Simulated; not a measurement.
# Si3NiPt2: the cost of one run

Computed with an electronic-structure code (DFT PBE, scalar-relativistic, plane waves, PAW, unless a step's input says otherwise).

1 further run of the same task is left out (it didn't finish). Runs told in other sessions of the task aren't counted.

**1. The starting structure**

Symmetry: Pmmn, No. 59, orthorhombic system. Conventional cell: a = 3.383 Å, b = 9.971 Å, c = 4.926 Å, α = 90.00°, β = 90.00°, γ = 90.00°. Si (site symmetry m) is surrounded by 4 Pt at 2.44 to 2.56 Å and 2 Ni at 2.44 Å. Around Si (site symmetry mm2) lie 2 Ni at 2.36 to 2.57 Å and 4 Pt at 2.52 Å. Ni (site symmetry mm2) has 6 Si at 2.36 to 2.57 Å in its first shell of neighbours. Pt (site symmetry m) is surrounded by 6 Si at 2.44 to 2.56 Å.

Coordinates:

```
CELL_PARAMETERS angstrom
3.38350 0.00000 0.00000
0.00000 9.97148 0.00000
0.00000 0.00000 4.92636
ATOMIC_POSITIONS crystal
Si 0.50000 0.34304 0.83074
Si 0.50000 0.65696 0.83074
Si 0.50000 0.00000 0.85235
Si 0.00000 0.15696 0.16926
Si 0.00000 0.50000 0.14765
Si 0.00000 0.84304 0.16926
Ni 0.50000 0.00000 0.33148
Ni 0.00000 0.50000 0.66852
Pt 0.50000 0.33410 0.32555
Pt 0.50000 0.66590 0.32555
Pt 0.00000 0.16590 0.67445
Pt 0.00000 0.83410 0.67445
```

The cell was relaxed beforehand at this level, from a generated guess; it is a trial structure. At a tolerance of 0.05 Å it has space group Pmmn (No. 59); it has 13.85 Å³/atom, an uncorrected energy of -0.52 eV/atom over the elements.

**2. Static run: bands, density of states and charges**

The input, input.yaml:

```yaml
crystal:
  lattice:
    - [3.38349826, 0.0, 0.0]
    - [0.0, 9.9714837237, 0.0]
    - [0.0, 0.0, 4.9263612178]
  atoms:
    - { symbol: Si, position: [0.5, 0.3430360704, 0.8307364266] }
    - { symbol: Si, position: [0.5, 0.6569639296, 0.8307364266] }
    - { symbol: Si, position: [0.5, 0.0, 0.8523548383] }
    - { symbol: Si, position: [0.0, 0.1569639296, 0.1692635734] }
    - { symbol: Si, position: [0.0, 0.5, 0.1476451617] }
    - { symbol: Si, position: [0.0, 0.8430360704, 0.1692635734] }
    - { symbol: Ni, position: [0.5, 0.0, 0.3314828905] }
    - { symbol: Ni, position: [0.0, 0.5, 0.6685171095] }
    - { symbol: Pt, position: [0.5, 0.3340992105, 0.3255512342] }
    - { symbol: Pt, position: [0.5, 0.6659007895, 0.3255512342] }
    - { symbol: Pt, position: [0.0, 0.1659007895, 0.6744487658] }
    - { symbol: Pt, position: [0.0, 0.8340992105, 0.6744487658] }
basis:
  ecutwfc: 420
kpoints:
  mp_grid: { grid: [12, 4, 8] }
  band_path:
    path:
      - [[0.0, 0.0, 0.0], [0.5, 0.0, 0.0], [0.5, 0.5, 0.0], [0.0, 0.5, 0.0], [0.0, 0.0, 0.0], [0.0, 0.0, 0.5], [0.5, 0.0, 0.5], [0.5, 0.5, 0.5], [0.0, 0.5, 0.5], [0.0, 0.0, 0.5]]
      - [[0.5, 0.0, 0.0], [0.5, 0.0, 0.5]]
      - [[0.0, 0.5, 0.0], [0.0, 0.5, 0.5]]
      - [[0.5, 0.5, 0.0], [0.5, 0.5, 0.5]]
    npoints: 10
hamiltonian:
  xc: pbe
scf:
  occupations: { method: gaussian, width: 0.1 }
  n_extra_bands: 30
output:
  forces: true
  stress: true
  eigenvalues: true
  populations: true
  dos: { projected: true, de: 0.02, nscf_kmesh: { grid: [15, 5, 10] } }
  bader: false
  write_density: true
  write_potential: true
  elf: true
  volumetric_format: npy
```

The run is started by

```
$ dft run input.yaml --threads 4 --pin off --max-ram 8192MiB --backend cpu --events-out ev --progress --plain --runs-dir out
```

Q: Estimate wall time and peak memory on 4 threads of Intel Xeon at 2.50GHz (Skylake/Cascade Lake), shared host.

About 2 min, with a peak of 1.9 GiB.
